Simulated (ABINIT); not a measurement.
Runs of ABINIT 10.8.3 (patched build) on DyO. Symmetry: F-43m, No. 216, cubic system. Conventional cell: a = 5.052 Å, b = 5.052 Å, c = 5.052 Å, α = 90.00°, β = 90.00°, γ = 90.00°. Around Dy (site symmetry -43m) lie 4 O at 2.19 Å. O (site symmetry -43m) is surrounded by 4 Dy at 2.19 Å. The cell comes from a database or a generator and needn't be the stable form of this composition.

```csv
level,potentials or basis,spin,fixed moment (μB),cutoff (eV),fine-grid cutoff,moment constraint,constraint weight,gap on the mesh (eV),pressure (GPa),moment (μB)
LDA+U,JTH PAW LDA v2.0,"collinear, ferromagnetic start",1.0,680,1278.94 eV,-,-,-,(a),1.00
LDA+U,JTH PAW LDA v2.0,"collinear, ferromagnetic start",-,680,1278.94 eV,2,0.01,none,19.4,4.76
LDA+U,JTH PAW LDA v2.0,off,-,680,1278.94 eV,-,-,none,15.6,-
r2SCAN+U,JTH PAW PBE v2.0,"collinear, ferromagnetic start",-,653,1251.72 eV,-,-,none,29.4,4.08
```

Alike in all rows: task single point; Dy f U = 6 eV; cell as given; k mesh 6 × 6 × 6; smearing gaussian 0.05 eV.

Q: Fill in the values left out.

A: (a) 18.2.

Caveats: the magnetic or orbital state may not be the lowest (some runs); spin-orbit coupling is left out, which moves the levels of the heavy elements (some runs); the moment is held away from its start (some runs); the total moment is fixed, so each spin has its own Fermi level (some runs); moments held by a penalty levels and stress carry it (some runs); U without spin polarisation on a metal has little footing (some runs); the pressure on the cell as given is tens of GPa (some runs).

A k mesh can miss the band edges, and the runs leave out spin-orbit coupling on Dy.

A gap of «none» marks a metal or a gap under the smearing width.

Wall times with 2 atoms in the input: LDA+U single point (3 runs), 51 s to 2.2 min each; r2SCAN+U single point, 7.3 min. They ran on one thread of Arm Neoverse V1. Launch command: `abinit run.abi > log 2>&1`. The times give a sense of scale, and aren't a controlled comparison. The hosts were shared with other jobs.
